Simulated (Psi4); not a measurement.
# CH5AlO2 (SMILES C[Al](O)O) at PBE/def2-SVP, part 2 of 2

Psi4 1.11. The steps go on from the part before.

## (3) The doublet cation

Input file ch5alo2.xyz:

```xyz
9
CH5AlO2
C     -0.025110     1.109820    -1.034090
Al    -0.001290    -0.302910     0.285630
O      0.957740    -1.672870    -0.006720
O     -0.933740    -0.131550     1.694140
H     -0.226970     0.712350    -2.032300
H     -0.780650     1.863510    -0.803740
H      0.945840     1.611200    -1.084700
H      1.048330    -2.422320     0.577320
H     -0.984140    -0.767250     2.404460
```

Input file calc.py:

```python
import psi4

psi4.set_memory('2200 MB')
psi4.set_num_threads(1)
psi4.set_output_file('ch5alo2.out', False)

with open('ch5alo2.xyz') as f:
    atoms = ''.join(f.readlines()[2:])
geom = psi4.geometry('1 2\n' + atoms + 'symmetry c1\nno_reorient\nno_com')

psi4.set_options({
    'basis': 'def2-SVP',
    'reference': 'uks',
    'puream': True,
    'e_convergence': 1e-09,
    'd_convergence': 1e-08,
    'scf_type': 'pk',
    'dft_radial_points': 99,
    'dft_spherical_points': 590,
    'maxiter': 100,
})

e, wfn = psi4.gradient("pbe", molecule=geom, return_wfn=True)
psi4.oeprop(wfn, "QUADRUPOLE", "MAYER_INDICES", "LOWDIN_CHARGES")
print('gradient / Eh bohr^-1')
print(e.np.round(6))
print(f'energy = {wfn.energy():.10f} Eh')
```

On the command line:

```bash
python calc.py
```

ch5alo2.out:

```text
Psi4 1.11 release

gradient() will perform analytic gradient computation.

   => Loading Basis Set <=

    Name: DEF2-SVP
    Role: ORBITAL
    Keyword: BASIS

         ---------------------------------------------------------
                                   SCF
                              UKS Reference
                        1 Threads,   2098 MiB Core
         ---------------------------------------------------------

  ==> Geometry <==

    Molecular point group: c1
    Full point group: C1

    Geometry (in Angstrom), charge = 1, multiplicity = 2:

       Center              X                  Y                   Z               Mass
    ------------   -----------------  -----------------  -----------------  -----------------
         C           -0.025110000000     1.109820000000    -1.034090000000    12.000000000000
         AL          -0.001290000000    -0.302910000000     0.285630000000    26.981538530000
         O            0.957740000000    -1.672870000000    -0.006720000000    15.994914619570
[... 5 lines of this table left out ...]
         H           -0.984140000000    -0.767250000000     2.404460000000     1.007825032230

  Running in c1 symmetry.

  Rotational constants: A =      0.21331  B =      0.16314  C =      0.09404 [cm^-1]
  Rotational constants: A =   6394.97239  B =   4890.76222  C =   2819.32040 [MHz]
  Nuclear repulsion =  158.332931051724785

  Charge       = 1
  Multiplicity = 2
  Electrons    = 39
  Nalpha       = 20
  Nbeta        = 19

  ==> Algorithm <==

  SCF Algorithm Type is PK.
  DIIS enabled.
  MOM disabled.
  Fractional occupation disabled.
  Guess Type is SAD.
  Energy threshold   = 1.00e-09
  Density threshold  = 1.00e-08
  Integral threshold = 1.00e-12

  ==> Primary Basis <==

  Basis Set: DEF2-SVP
    Blend: DEF2-SVP
    Number of shells: 41
    Number of basis functions: 85
    Number of Cartesian functions: 89
    Spherical Harmonics?: true
    Max angular momentum: 2

  ==> DFT Potential <==

   => LibXC <=

    Version 7.1.2

   => Composite Functional: PBE <=

    PBE GGA Exchange-Correlation Functional

    Deriv               =              1
    GGA                 =           TRUE
    Meta                =          FALSE

    Exchange Hybrid     =          FALSE
    MP2 Hybrid          =          FALSE

   => Exchange Functionals <=

    1.0000     XC_GGA_X_PBE

   => Correlation Functionals <=

    1.0000     XC_GGA_C_PBE

   => LibXC Density Thresholds  <==

    XC_GGA_C_PBE:  1.00E-12
    XC_GGA_X_PBE:  1.00E-15

   => Molecular Quadrature <=

    Radial Scheme          =       TREUTLER
    Pruning Scheme         =           NONE
    Nuclear Scheme         =       TREUTLER

    Blocking Scheme        =         OCTREE
    BS radius alpha        =              1
    Pruning alpha          =              1
    Radial Points          =             99
    Spherical Points       =            590
    Total Points           =         500652
    Total Blocks           =           3573
    Max Points             =            256
    Max Functions          =             84
    Weights Tolerance      =       1.00E-15

  ==> Integral Setup <==

  Using in-core PK algorithm.
   Calculation information:
      Number of atoms:                   9
      Number of AO shells:              41
      Number of primitives:             79
      Number of atomic orbitals:        89
      Number of basis functions:        85

      Integral cutoff                 1.00e-12
      Number of threads:                 1

  Performing in-core PK
  Using 13362680 doubles for integral storage.
  We computed 332877 shell quartets total.
  Whereas there are 371091 unique shell quartets.

  ==> DiskJK: Disk-Based J/K Matrices <==

    J tasked:                  Yes
    K tasked:                   No
    wK tasked:                  No
    Memory [MiB]:              693
    Schwarz Cutoff:          1E-12

  Cached 100.0% of DFT collocation blocks in 0.859 [GiB].

  Minimum eigenvalue in the overlap matrix is 1.3560590615E-02.
  Reciprocal condition number of the overlap matrix is 2.5689550789E-03.
    Using symmetric orthogonalization.

  ==> Pre-Iterations <==

  SCF Guess: Superposition of Atomic Densities via on-the-fly atomic UHF (no occupation information).

   -------------------------
    Irrep   Nso     Nmo
   -------------------------
     A         85      85
   -------------------------
    Total      85      85
   -------------------------

  ==> Iterations <==

                        Total Energy        Delta E     RMS |[F,P]|

   @UKS iter SAD:  -432.73321074778886   -4.32733e+02   0.00000e+00
   @UKS iter   1:  -432.63364781764574    9.95629e-02   1.20927e-02 ADIIS/DIIS
   @UKS iter   2:  -431.77756624631400    8.56082e-01   1.68091e-02 ADIIS/DIIS
   @UKS iter   3:  -433.07963663713718   -1.30207e+00   3.78169e-03 ADIIS/DIIS
   @UKS iter   4:  -432.94521436589639    1.34422e-01   6.88710e-03 ADIIS/DIIS
   @UKS iter   5:  -433.07318202684411   -1.27968e-01   3.36600e-03 ADIIS/DIIS
   @UKS iter   6:  -433.09129714121906   -1.81151e-02   3.19733e-03 ADIIS/DIIS
   @UKS iter   7:  -433.08837277453222    2.92437e-03   3.27296e-03 ADIIS/DIIS
   @UKS iter   8:  -433.09718665139474   -8.81388e-03   2.95743e-03 ADIIS/DIIS
   @UKS iter   9:  -433.10992080935694   -1.27342e-02   2.39939e-03 ADIIS/DIIS
[... 64 lines of further cycles ...]
   @UKS iter  74:  -433.15012420510260    5.83538e-05   9.83919e-05 DIIS
   @UKS iter  75:  -433.15013537018245   -1.11651e-05   8.84919e-05 DIIS
   @UKS iter  76:  -433.15018166001192   -4.62898e-05   1.74667e-05 DIIS
   @UKS iter  77:  -433.15018271026190   -1.05025e-06   1.15008e-05 DIIS
   @UKS iter  78:  -433.15018352207551   -8.11814e-07   2.84126e-07 DIIS
   @UKS iter  79:  -433.15018352205288    2.26237e-11   2.90551e-07 DIIS
   @UKS iter  80:  -433.15018352190071    1.52170e-10   3.30515e-07 DIIS
   @UKS iter  81:  -433.15018352255703   -6.56314e-10   4.36812e-08 DIIS
   @UKS iter  82:  -433.15018352256703   -1.00044e-11   1.66980e-08 DIIS
   @UKS iter  83:  -433.15018352256811   -1.08002e-12   8.75161e-09 DIIS
  Energy and wave function converged.

  ==> Post-Iterations <==

   Electrons on quadrature grid:
      Nalpha   =   20.0000000075 ; deviation = 7.516e-09
      Nbeta    =   18.9999998645 ; deviation = -1.355e-07
      Ntotal   =   38.9999998720 ; deviation = -1.280e-07

   @Spin Contamination Metric:   3.204062390E-03
   @S^2 Expected:                7.500000000E-01
   @S^2 Observed:                7.532040624E-01
   @S   Expected:                5.000000000E-01
   @S   Observed:                5.000000000E-01

    Orbital Energies [Eh]
    ---------------------

    Alpha Occupied:

       1A    -55.634358     2A    -19.004507     3A    -19.004121
       4A    -10.109853     5A     -4.187646     6A     -2.796953
       7A     -2.792153     8A     -2.790855     9A     -1.131332
      10A     -1.122659    11A     -0.836808    12A     -0.702878
      13A     -0.684236    14A     -0.568765    15A     -0.565990
      16A     -0.551296    17A     -0.541019    18A     -0.527351
      19A     -0.520531    20A     -0.510350

    Alpha Virtual:

      21A     -0.236503    22A     -0.225412    23A     -0.151076
      24A     -0.136547    25A     -0.099249    26A     -0.077012
      27A     -0.072144    28A     -0.055813    29A     -0.051942
[... 18 lines of this table left out ...]
      84A      3.352193    85A      3.379522

    Beta Occupied:

       1A    -55.633946     2A    -18.997805     3A    -18.997472
       4A    -10.106093     5A     -4.187098     6A     -2.796706
       7A     -2.791832     8A     -2.789529     9A     -1.116513
      10A     -1.107447    11A     -0.825168    12A     -0.696308
      13A     -0.677272    14A     -0.563605    15A     -0.561682
      16A     -0.544288    17A     -0.512972    18A     -0.502571
      19A     -0.495264

    Beta Virtual:

      20A     -0.494290    21A     -0.231707    22A     -0.217850
      23A     -0.145942    24A     -0.133442    25A     -0.096844
      26A     -0.072098    27A     -0.068725    28A     -0.052315
[... 18 lines of this table left out ...]
      83A      2.844400    84A      3.360924    85A      3.387183

    Final Occupation by Irrep:
              A
    DOCC [    19 ]
    SOCC [     1 ]
    NA   [    20 ]
    NB   [    19 ]

  @UKS Final Energy:  -433.15018352256811

   => Energetics <=

    Nuclear Repulsion Energy =            158.3329310517247848
    One-Electron Energy =                -904.2009044613762399
    Two-Electron Energy =                 355.2364057854987891
    DFT Exchange-Correlation Energy =     -42.5186158984154616
    Empirical Dispersion Energy =           0.0000000000000000
    VV10 Nonlocal Energy =                  0.0000000000000000
    Total Energy =                       -433.1501835225681134

  UHF NO Occupations:
  HONO-2 :   18  A 1.9995183
  HONO-1 :   19  A 1.9991270
  HONO-0 :   20  A 1.0000000
  LUNO+0 :   21  A 0.0008730
  LUNO+1 :   22  A 0.0004817
  LUNO+2 :   23  A 0.0000665
  LUNO+3 :   24  A 0.0000404

Computation Completed

Properties will be evaluated at   0.000000,   0.000000,   0.000000 [a0]

Properties computed using the SCF density matrix

 Multipole Moments:

 ------------------------------------------------------------------------------------
     Multipole            Electronic (a.u.)      Nuclear  (a.u.)        Total (a.u.)
 ------------------------------------------------------------------------------------

 L = 1.  Multiply by 2.5417464519 to convert [e a0] to [Debye]
 Dipole X            :         -0.0217202            0.0509848            0.0292647
 Dipole Y            :         19.3894766          -20.2517791           -0.8623026
 Dipole Z            :        -18.2227479           19.0277468            0.8049989
 Magnitude           :                                                    1.1800192

 ------------------------------------------------------------------------------------

	total time  =         83 seconds =       1.38 minutes

         ------------------------------------------------------------
                                   SCF GRAD
         ------------------------------------------------------------

  ==> Geometry <==

    Molecular point group: c1
    Full point group: C1

    Geometry (in Angstrom), charge = 1, multiplicity = 2:

       Center              X                  Y                   Z               Mass
    ------------   -----------------  -----------------  -----------------  -----------------
         C           -0.025110000000     1.109820000000    -1.034090000000    12.000000000000
         AL          -0.001290000000    -0.302910000000     0.285630000000    26.981538530000
         O            0.957740000000    -1.672870000000    -0.006720000000    15.994914619570
[... 5 lines of this table left out ...]
         H           -0.984140000000    -0.767250000000     2.404460000000     1.007825032230

  Nuclear repulsion =  158.332931051724785

  ==> Basis Set <==

  Basis Set: DEF2-SVP
    Blend: DEF2-SVP
    Number of shells: 41
    Number of basis functions: 85
    Number of Cartesian functions: 89
    Spherical Harmonics?: true
    Max angular momentum: 2

  ==> DirectJKGrad: Integral-Direct SCF Gradients <==

    Gradient:                    1
    J tasked:                  Yes
    K tasked:                   No
    wK tasked:                  No
    Integrals threads:           1
    Schwarz Cutoff:          1E-12

  ==> DFT Potential <==

   => LibXC <=

    Version 7.1.2

   => Composite Functional: PBE <=

    PBE GGA Exchange-Correlation Functional

    Deriv               =              1
    GGA                 =           TRUE
    Meta                =          FALSE

    Exchange Hybrid     =          FALSE
    MP2 Hybrid          =          FALSE

   => Exchange Functionals <=

    1.0000     XC_GGA_X_PBE

   => Correlation Functionals <=

    1.0000     XC_GGA_C_PBE

   => LibXC Density Thresholds  <==

    XC_GGA_C_PBE:  1.00E-12
    XC_GGA_X_PBE:  1.00E-15

   => Molecular Quadrature <=

    Radial Scheme          =       TREUTLER
    Pruning Scheme         =           NONE
    Nuclear Scheme         =       TREUTLER

    Blocking Scheme        =         OCTREE
    BS radius alpha        =              1
    Pruning alpha          =              1
    Radial Points          =             99
    Spherical Points       =            590
    Total Points           =         500652
    Total Blocks           =           3573
    Max Points             =            256
    Max Functions          =             84
    Weights Tolerance      =       1.00E-15

  -Total Gradient:
     Atom            X                  Y                   Z
    ------   -----------------  -----------------  -----------------
       1       -0.000185729404    -0.020179429272     0.018757248547
       2        0.000149563803    -0.008959034278     0.008323398673
       3       -0.001602343555     0.000688061860     0.019448170190
[... 5 lines of this table left out ...]
       9        0.009525167109     0.017612490769    -0.018367021357

	total time  =          3 seconds =       0.05 minutes

Properties will be evaluated at   0.000000,   0.000000,   0.000000 [a0]
OEProp: No title given, name of density matrix used for the following properties is 'SCF alpha density'

 Multipole Moments:

 ------------------------------------------------------------------------------------
     Multipole            Electronic (a.u.)      Nuclear  (a.u.)        Total (a.u.)
 ------------------------------------------------------------------------------------

 L = 1.  Multiply by 2.5417464519 to convert [e a0] to [Debye]
 Dipole X            :         -0.0217202            0.0509848            0.0292647
 Dipole Y            :         19.3894766          -20.2517791           -0.8623026
 Dipole Z            :        -18.2227479           19.0277468            0.8049989
 Magnitude           :                                                    1.1800192

 L = 2.  Multiply by 1.3450342976 to convert [e a0^2] to [Debye ang]
 Quadrupole XX       :        -83.0576830           64.0647799          -18.9929032
 Quadrupole XY       :         49.7749248          -49.5437281            0.2311967
 Quadrupole XZ       :         51.4015712          -50.9016640            0.4999072
[... 5 lines of this table left out ...]
 Traceless ZZ        :        -25.5893850           27.2937887            1.7044037

 ------------------------------------------------------------------------------------
  Lowdin Charges: (a.u.)
   Center  Symbol    Alpha    Beta     Spin     Total
       1     C     3.20227  2.93600  0.26627 -0.13827
       2    AL     6.23061  6.13777  0.09285  0.63162
       3     O     4.15611  3.85251  0.30360 -0.00862
[... 5 lines of this table left out ...]
       9     H     0.44099  0.43644  0.00455  0.12257

  Total alpha = 20.00000, Total beta = 19.00000, Total charge =  1.00000

  Mayer Bond Indices:

  Total Bond Index:
  Irrep: 1 Size: 9 x 9

                 1                   2                   3                   4                   5

    1     0.00000000000000     0.78307038799558     0.13213275971930     0.13095443002895     0.92718127156719
    2     0.78307038799558     0.00000000000000     1.16539115299889     1.16504941621914     0.02708538555666
    3     0.13213275971930     1.16539115299889     0.00000000000000     0.12735358354913     0.00454452642125
[... 5 lines of this table left out ...]
    9     0.00457640620778     0.03841190025972    -0.00060625562572     0.93282056642231     0.00030613697608

                 6                   7                   8                   9

    1     0.92916596555557     0.93020845813785     0.00473881929882     0.00457640620778
    2     0.02574010623933     0.02853352441368     0.03857272823137     0.03841190025972
    3     0.00769920155238     0.01084095462211     0.93251324765418    -0.00060625562572
[... 5 lines of this table left out ...]
    9     0.00017842394641     0.00015275276476    -0.00054941979100     0.00000000000000

  Alpha Contribution:
  Irrep: 1 Size: 9 x 9

                 1                   2                   3                   4                   5

    1     0.00000000000000     0.50380106399538     0.00103888127502     0.00095676476931     0.47302624568760
    2     0.50380106399538     0.00000000000000     0.54555417809693     0.54660812876239     0.01324960028436
    3     0.00103888127502     0.54555417809693     0.00000000000000     0.00744297648726    -0.00017156515998
[... 5 lines of this table left out ...]
    9     0.00315170203446     0.01836690963025    -0.00174154808211     0.46852322545810     0.00014444943381

                 6                   7                   8                   9

    1     0.47333055367476     0.47275537944020     0.00324090066393     0.00315170203446
    2     0.01192206611415     0.01354833807871     0.01838998972341     0.01836690963025
    3     0.00071206606650     0.00005731161905     0.46846044454654    -0.00174154808211
[... 5 lines of this table left out ...]
    9     0.00000483454795     0.00009477723619    -0.00028011979770     0.00000000000000

  Beta Contribution:
  Irrep: 1 Size: 9 x 9

                 1                   2                   3                   4                   5

    1     0.00000000000000     0.27926932400020     0.13109387844428     0.12999766525965     0.45415502587959
    2     0.27926932400020     0.00000000000000     0.61983697490196     0.61844128745675     0.01383578527230
    3     0.13109387844428     0.61983697490196     0.00000000000000     0.11991060706188     0.00471609158123
[... 5 lines of this table left out ...]
    9     0.00142470417332     0.02004499062947     0.00113529245639     0.46429734096421     0.00016168754227

                 6                   7                   8                   9

    1     0.45583541188081     0.45745307869765     0.00149791863488     0.00142470417332
    2     0.01381804012518     0.01498518633498     0.02018273850796     0.02004499062947
    3     0.00698713548588     0.01078364300306     0.46405280310764     0.00113529245639
[... 5 lines of this table left out ...]
    9     0.00017358939846     0.00005797552856    -0.00026929999331     0.00000000000000

  Atomic Valences:

 #  #
 Irrep: 1
      1:    3.842028498511038
      2:    3.271854601914374
      3:    2.379869170891508
      4:    2.379098681656767
      5:    0.976873354654778
      6:    0.975163669881254
      7:    0.978455730140618
      8:    0.975469700096056
      9:    0.975290511160322
```

On the terminal:

```text
gradient / Eh bohr^-1
[[-1.8600e-04 -2.0179e-02  1.8757e-02]
 [ 1.5000e-04 -8.9590e-03  8.3230e-03]
 [-1.6020e-03  6.8800e-04  1.9448e-02]
 [ 2.9090e-03 -1.9288e-02 -1.8500e-03]
 [ 3.3900e-03  1.4897e-02  8.1640e-03]
 [ 1.1887e-02 -4.0350e-03 -1.1432e-02]
 [-1.5031e-02 -2.7000e-05 -7.0280e-03]
 [-1.1041e-02  1.9297e-02 -1.6027e-02]
 [ 9.5250e-03  1.7612e-02 -1.8367e-02]]
energy = -433.1501835226 Eh
```

It took 87 s on 1 thread of Intel Xeon 6975P-C (Granite Rapids), shared host; peak memory 1.2 GiB.

## (4) Summary of results

This closing draws on all 2 parts.

At PBE/def2-SVP:

| quantity | value |
| --- | --- |
| singlet CH5AlO2: total energy | -433.52389 Eh |
| singlet CH5AlO2: dipole moment | 1.91 D |
| singlet CH5AlO2: HOMO energy | -6.77 eV |
| singlet CH5AlO2: LUMO energy | -0.61 eV |
| singlet CH5AlO2: HOMO–LUMO gap | 6.15 eV |
| singlet CH5AlO2: largest force on an atom | 0.743 eV/Å |
| doublet cation: total energy | -433.15018 Eh |
| doublet cation: HOMO energy (highest over α and β) | -13.48 eV |
| doublet cation: LUMO energy (lowest over α and β) | -13.45 eV |
| doublet cation: ⟨S²⟩ | 0.753 |
| doublet cation: largest force on an atom | 1.417 eV/Å |
| vertical ionisation energy (to the doublet cation) | 10.169 eV |

The vertical ionisation energy comes to 10.17 eV (981 kJ/mol). The largest force (singlet CH5AlO2) is 0.74 eV/Å: the shape isn't a stationary point for this species at this level. −ε(HOMO) before ionisation, 6.77 eV, is 3.40 eV below this ionisation energy.
